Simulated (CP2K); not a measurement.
# PM6 run of CH7AlSi2 (SMILES [SiH3][Al]1[CH2][SiH2]1)

Aim: the vertical ionisation energy of CH7AlSi2 at PM6, from 2 runs. 

The calculation is run with CP2K 2026.2.

2 further runs of the same task are left out: 1 that didn't finish, 1 set aside as unsound or not needed.

## 1. The system as given

CH7AlSi2: 11 atoms, total charge 0, spin state singlet. SMILES: `[SiH3][Al]1[CH2][SiH2]1`. The shape comes from GFN2-xTB, which is rough for such elements, and wasn't checked as a minimum.

Bond lengths: Si1–Al2 2.449 Å, Al2–C3 1.982 Å, Al2–Si4 2.384 Å, Si1–H5 1.486 Å, Si1–H6 1.490 Å, Si1–H7 1.485 Å, C3–H8 1.097 Å, C3–H9 1.095 Å, Si4–H10 1.484 Å, Si4–H11 1.486 Å. Some angles: Si1–Al2–C3 146.2°, Si1–Al2–Si4 158.9°, C3–Al2–Si4 55.0°, Al2–Si1–H5 114.8°, Al2–Si1–H6 108.9°, Al2–Si1–H7 119.1°, Al2–C3–H8 120.5°, Al2–C3–H9 127.7°, Al2–Si4–H10 132.6°, Al2–Si4–H11 125.1°. A long bond or contact: C3–Si4 2.046 Å.

## 2. Energy and forces at PM6

run.inp

```
&GLOBAL
 PROJECT_NAME run
 RUN_TYPE ENERGY_FORCE
 PRINT_LEVEL MEDIUM
&END
&FORCE_EVAL
 METHOD Quickstep
 &DFT
  &QS
   METHOD PM6
   EPS_DEFAULT 1.0E-10
   &SE
    &COULOMB
     CUTOFF [angstrom] 50
     RC_RANGE [angstrom] 0
    &END
    &EXCHANGE
     CUTOFF [angstrom] 50
     RC_RANGE [angstrom] 0
    &END
   &END
  &END
  &POISSON
   PERIODIC NONE
   POISSON_SOLVER ANALYTIC
  &END
  &SCF
   SCF_GUESS ATOMIC
   EPS_SCF 1.0E-07
   MAX_SCF 80
   ADDED_MOS 8
   &DIAGONALIZATION
    ALGORITHM STANDARD
   &END
   &MIXING
    METHOD DIRECT_P_MIXING
    ALPHA 0.4
   &END
  &END
  &PRINT
   &MOMENTS
    PERIODIC F
    REFERENCE COM
    MAX_MOMENT 1
   &END
   &MO ON
    ENERGIES T
    OCCUPATION_NUMBERS T
    NDIGITS 6
    &EACH
     QS_SCF 0
    &END
    ADD_LAST NUMERIC
   &END
   &HIRSHFELD OFF
   &END
  &END
 &END
 &SUBSYS
  &CELL
   ABC 17.5 18.2 15.6
   PERIODIC NONE
  &END
  &COORD
   Si    -1.333020     2.212340    -0.707560
   Al    -0.059730     0.192870    -0.163610
   C      0.332980    -1.186740     1.203580
   Si     1.450960    -1.627990    -0.452640
   H     -2.636240     1.965840    -1.377460
   H     -1.701690     2.907300     0.558140
   H     -0.693610     3.268370    -1.532850
   H      0.978590    -0.953890     2.058820
   H     -0.311970    -2.010200     1.527750
   H      2.888640    -1.802720    -0.127240
   H      1.085080    -2.965180    -0.986920
  &END
  &TOPOLOGY
   &CENTER_COORDINATES
   &END
  &END
 &END
 &PRINT
  &FORCES ON
  &END
 &END
&END
```

Command:

```
$ OMP_NUM_THREADS=1 cp2k.psmp -i run.inp -o run.out
```

Log:

```text
CP2K| version string:                                       CP2K version 2026.2
[...]
 GLOBAL| Method name                                                        CP2K
[...]
 GLOBAL| Run type                                                   ENERGY_FORCE
[...]
                             - Atoms:                                         11
[...]
                             - Spherical basis functions:                     38
[...]
 Number of electrons:                                                         22
[...]
     1 P_Mix/Diag. 0.40E+00    0.0     0.76140291        -9.7521709650 -9.75E+00
[...]
    24 DIIS/Diag.  0.51E-07    0.0     0.00000008       -15.3429961385 -1.07E-14
  *** SCF run converged in    24 steps ***
  Core-core repulsion energy [eV]:                            910.85759464161822
  Core Hamiltonian energy [eV]:                              -623.79154110429158
  Two-electron integral energy [eV]:                        -1409.14042194321632
  Electronic energy [eV]:                                   -1328.36175207589986
  Total energy [eV]:                                         -417.50415743428158
  Atomic reference energy [eV]:                               414.92231399194725
  Heat of formation [kcal/mol]:                               -59.53872891366865
[...]
 SE_DIPOLE| Moment [Debye]          0.43677630      -1.50651114       1.04437741
 SE_DIPOLE| Derivative [a.u.]       0.00000000       0.00000000       0.00000000
 ENERGY| Total FORCE_EVAL ( QS ) energy [hartree]            -15.342996138496254
 FORCES| Atomic forces [hartree/bohr]
 FORCES|   Atom     x               y               z               |f|
 FORCES|      1  3.87595652E-02 -6.78232037E-02  2.85056122E-02   8.31556420E-02
 FORCES|      2  1.53367485E-02  2.31669183E-03 -3.80563920E-02   4.10958865E-02
 FORCES|      3  3.64402017E-02 -2.66999052E-02 -2.57265949E-02   5.19868342E-02
 FORCES|      4 -8.42973837E-02  7.23235345E-02  5.24029057E-02   1.22812080E-01
 FORCES|      5 -1.22046873E-03 -1.11361310E-02 -3.08232798E-03   1.16191094E-02
 FORCES|      6  2.88241427E-03 -2.59269754E-03  6.74446290E-03   7.77934267E-03
 FORCES|      7  1.16980649E-02 -4.73977609E-03 -3.56463089E-03   1.31155172E-02
 FORCES|      8 -1.00323162E-02  9.51404669E-03 -1.77230845E-03   1.39393518E-02
 FORCES|      9 -7.65397503E-03  1.53113908E-02 -3.35348437E-03   1.74432761E-02
 FORCES|     10  4.69923595E-03  1.13195465E-02 -3.34337396E-03   1.27040585E-02
 FORCES|     11 -6.61208697E-03  2.20650319E-03 -8.75386824E-03   1.11901099E-02
 FORCES| Sum     0.00000000E+00  6.24500451E-17 -8.32667268E-17
 FORCES| Total atomic force                                       1.04083409E-16
[...]
```

Run time: 0.48 s. Hardware: 1 thread of Arm Neoverse N1, shared host; peak memory 0.14 GiB.

## 3. The doublet cation

calc.inp

```
&GLOBAL
 PROJECT calc
 RUN_TYPE ENERGY_FORCE
 PRINT_LEVEL MEDIUM
&END

&FORCE_EVAL
 METHOD QS
 &DFT
  CHARGE 1
  MULTIPLICITY 2
  UNRESTRICTED_KOHN_SHAM T
  &QS
   METHOD PM6
   EPS_DEFAULT 1.0E-10
   &SE
    &COULOMB
     CUTOFF [angstrom] 50
     RC_RANGE [angstrom] 0
    &END
    &EXCHANGE
     CUTOFF [angstrom] 50
     RC_RANGE [angstrom] 0
    &END
   &END
  &END
  &POISSON
   PERIODIC NONE
   POISSON_SOLVER ANALYTIC
  &END
  &SCF
   SCF_GUESS ATOMIC
   EPS_SCF 1.0E-07
   MAX_SCF 80
   &DIAGONALIZATION
    ALGORITHM STANDARD
   &END
   &MIXING
    METHOD DIRECT_P_MIXING
    ALPHA 0.4
   &END
  &END
  &PRINT
   &MOMENTS
    PERIODIC F
    REFERENCE COM
    MAX_MOMENT 1
   &END
   &MO ON
    ENERGIES T
    OCCUPATION_NUMBERS T
    NDIGITS 6
    &EACH
     QS_SCF 0
    &END
    ADD_LAST NUMERIC
   &END
   &HIRSHFELD OFF
   &END
  &END
 &END
 &SUBSYS
  &CELL
   ABC 17.5 18.2 15.6
   PERIODIC NONE
  &END
  &COORD
   Si    -1.333020     2.212340    -0.707560
   Al    -0.059730     0.192870    -0.163610
   C      0.332980    -1.186740     1.203580
   Si     1.450960    -1.627990    -0.452640
   H     -2.636240     1.965840    -1.377460
   H     -1.701690     2.907300     0.558140
   H     -0.693610     3.268370    -1.532850
   H      0.978590    -0.953890     2.058820
   H     -0.311970    -2.010200     1.527750
   H      2.888640    -1.802720    -0.127240
   H      1.085080    -2.965180    -0.986920
  &END
  &TOPOLOGY
   &CENTER_COORDINATES
   &END
  &END
 &END
 &PRINT
  &FORCES ON
  &END
 &END
&END
```

Command:

```
$ OMP_NUM_THREADS=1 cp2k.psmp calc.inp > calc.out
```

Log:

```text
CP2K| version string:                                       CP2K version 2026.2
[...]
 GLOBAL| Method name                                                        CP2K
[...]
 GLOBAL| Run type                                                   ENERGY_FORCE
[...]
                             - Atoms:                                         11
[...]
                             - Spherical basis functions:                     38
[...]
 Number of electrons:                                                         11
[...]
     1 P_Mix/Diag. 0.40E+00    0.0     0.35748442       -10.1072342494 -1.01E+01
[...]
    71 DIIS/Diag.  0.50E-07    0.0     0.00000010       -15.0629588671 -1.24E-13
  *** SCF run converged in    71 steps ***
  Core-core repulsion energy [eV]:                            910.85759464161822
  Core Hamiltonian energy [eV]:                              -600.76444528402840
  Two-electron integral energy [eV]:                        -1439.95421021266861
  Electronic energy [eV]:                                   -1320.74155039036282
  Total energy [eV]:                                         -409.88395574874454
  Atomic reference energy [eV]:                               414.92231399194725
  Heat of formation [kcal/mol]:                               116.18731046711727
[...]
 SE_DIPOLE| Moment [Debye]         -2.21611262       1.94032906       1.00000578
 SE_DIPOLE| Derivative [a.u.]       0.00000000       0.00000000       0.00000000
 ENERGY| Total FORCE_EVAL ( QS ) energy [hartree]            -15.062958867120990
 FORCES| Atomic forces [hartree/bohr]
 FORCES|   Atom     x               y               z               |f|
 FORCES|      1  3.24989486E-02 -5.64867369E-02  2.36227095E-02   6.93178585E-02
 FORCES|      2 -9.21658679E-03  2.09396812E-02 -1.74471835E-02   2.87718601E-02
 FORCES|      3  1.19999608E-02  8.59433413E-03 -2.58948289E-02   2.98061034E-02
 FORCES|      4 -4.68115067E-02  2.94710998E-02  3.91929858E-02   6.77934585E-02
 FORCES|      5  9.41854841E-04 -1.51405874E-02 -2.51427386E-03   1.53768023E-02
 FORCES|      6  5.85603372E-03 -7.12625911E-03  8.19327516E-03   1.23371981E-02
 FORCES|      7  1.42647414E-02 -7.92274852E-03 -3.17069670E-03   1.66224580E-02
 FORCES|      8  1.85168238E-03  6.36382367E-03 -2.73119217E-03   7.16843009E-03
 FORCES|      9 -4.74693516E-03  2.47454477E-03 -9.70512410E-03   1.10836005E-02
 FORCES|     10  1.44418227E-03  1.31013596E-02 -2.26031865E-03   1.33731195E-02
 FORCES|     11 -8.08237534E-03  5.73148875E-03 -7.28535255E-03   1.22984192E-02
 FORCES| Sum     2.22044605E-16 -2.01227923E-16 -1.11022302E-16
 FORCES| Total atomic force                                       3.19566011E-16
[...]
```

Run time: 0.74 s. Hardware: 1 thread of Arm Neoverse N1, shared host; peak memory 0.14 GiB.

## 4. Outcome

At PM6:

| quantity | value |
| --- | --- |
| singlet CH7AlSi2: total energy | -15.34300 Eh |
| singlet CH7AlSi2: dipole moment | 1.88 D |
| singlet CH7AlSi2: HOMO energy | -7.97 eV |
| singlet CH7AlSi2: LUMO energy | -0.76 eV |
| singlet CH7AlSi2: HOMO–LUMO gap | 7.21 eV |
| singlet CH7AlSi2: heat of formation at this unrelaxed shape | -59.5 kcal/mol |
| singlet CH7AlSi2: largest force on an atom | 6.315 eV/Å |
| doublet cation: total energy | -15.06296 Eh |
| doublet cation: HOMO energy (highest over α and β) | -13.03 eV |
| doublet cation: heat of formation at this unrelaxed shape | 116.2 kcal/mol |
| doublet cation: largest force on an atom | 3.564 eV/Å |
| vertical ionisation energy (to the doublet cation) | 7.620 eV |

In words: Removing an electron at fixed nuclei costs 7.62 eV (176 kcal/mol). 
